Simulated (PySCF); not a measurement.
# C3H9OSi: the cost of one run

Computed with PySCF 2.14.0. Level: levels as typed in each script, gas phase, geometry from GFN2-xTB.

**1. Starting geometry**

SMILES `CC(C)O[SiH2]`, 14 atoms, charge 0, spin multiplicity 2.

Bond lengths: C1–C2 1.524 Å, C1–H6 1.088 Å, C1–H7 1.087 Å, C1–H8 1.088 Å, C2–C3 1.525 Å, C2–O4 1.413 Å, C2–H9 1.101 Å, C3–H10 1.087 Å, C3–H11 1.087 Å, C3–H12 1.087 Å, O4–Si5 1.615 Å, Si5–H13 1.457 Å, Si5–H14 1.458 Å. Angles: C2–C1–H6 110.3°, C2–C1–H7 110.1°, C2–C1–H8 109.7°, H6–C1–H7 108.9°, H6–C1–H8 108.7°, H7–C1–H8 109.1°, C1–C2–C3 111.5°, C1–C2–O4 111.1°, C1–C2–H9 109.0°, C3–C2–O4 107.6°, C3–C2–H9 109.4°, O4–C2–H9 108.1°, C2–C3–H10 109.7°, C2–C3–H11 109.8°, C2–C3–H12 110.4°, H10–C3–H11 108.5°, H10–C3–H12 109.2°, H11–C3–H12 109.1° and more.

As a file:

```
C     0.99959   -1.44481   -0.05004
C     0.82943    0.01309    0.35919
C     2.00871    0.86318   -0.09999
O    -0.34167    0.56633   -0.20441
Si   -1.89066    0.14011   -0.04204
H     0.17168   -2.04107    0.32690
H     1.92906   -1.84033    0.35147
H     1.01884   -1.52177   -1.13481
H     0.74264    0.07063    1.45483
H     2.10445    0.80474   -1.18158
H     1.84481    1.90147    0.17696
H     2.92901    0.51340    0.36052
H    -2.23150   -1.09701   -0.73303
H    -2.33268    0.12904    1.34774
```

**2. Response to an electric field (CAM-B3LYP/def2-svpd)**

File input.py:

```python
import numpy as np
from pyscf import gto, scf, dft
from pyscf.scf import atom_ks, atom_hf
from scipy.linalg import block_diag

def solve(mol, dm0=None, hcore=None):
    mf = (dft.UKS if mol.spin else dft.RKS)(mol, xc='camb3lyp')
    mf.grids.level = 3
    mf = mf.density_fit(auxbasis='def2-universal-jkfit')
    mf.conv_tol, mf.max_cycle = 1e-8, 80
    if hcore is not None:
        mf.get_hcore = lambda *args: hcore
    mf.kernel(dm0)
    if not mf.converged:
        mf = mf.newton().run(mf.mo_coeff, mf.mo_occ, max_cycle=30)
    assert mf.converged, 'SCF not converged'
    return mf

mol = gto.M(atom='''
C      0.99959    -1.44481    -0.05004
C      0.82943     0.01309     0.35919
C      2.00871     0.86318    -0.09999
O     -0.34167     0.56633    -0.20441
Si    -1.89066     0.14011    -0.04204
H      0.17168    -2.04107     0.32690
H      1.92906    -1.84033     0.35147
H      1.01884    -1.52177    -1.13481
H      0.74264     0.07063     1.45483
H      2.10445     0.80474    -1.18158
H      1.84481     1.90147     0.17696
H      2.92901     0.51340     0.36052
H     -2.23150    -1.09701    -0.73303
H     -2.33268     0.12904     1.34774
''', basis='def2-svpd', charge=0, spin=1, verbose=4)
field = np.array([-0.008, -0.0, -0.0])  # atomic units
mol.set_common_orig(mol.atom_charges() @ mol.atom_coords() / mol.atom_charges().sum())
mf = solve(mol)
out = dict(dm0=mf.make_rdm1(), d0=mf.dip_moment(unit='AU'), e0=mf.e_tot)
for name, sign in (('p', 1), ('m', -1)):
    h = mf.get_hcore() + sign * np.einsum('x,xij->ij', field, mol.intor('int1e_r'))
    mi = solve(mol, mf.make_rdm1(), h)
    out.update({'dm' + name: mi.make_rdm1(), 'd' + name: mi.dip_moment(unit='AU'), 'e' + name: mi.e_tot})
# spherically averaged free atoms, for the promolecule
atm = atom_ks.get_atm_nrks(mol, xc='camb3lyp')
pro = block_diag(*[(atm[a[0]][2] * atm[a[0]][3]) @ atm[a[0]][2].T for a in mol._atom])
np.savez('result.npz', pro=pro, **out)
```

Run with:

```console
$ OMP_NUM_THREADS=1 python input.py
```

Q: Estimate wall time and peak memory on 1 thread of Intel Xeon Platinum 8488C (Sapphire Rapids), shared host.

About 2 min, with a peak of 1 GiB.
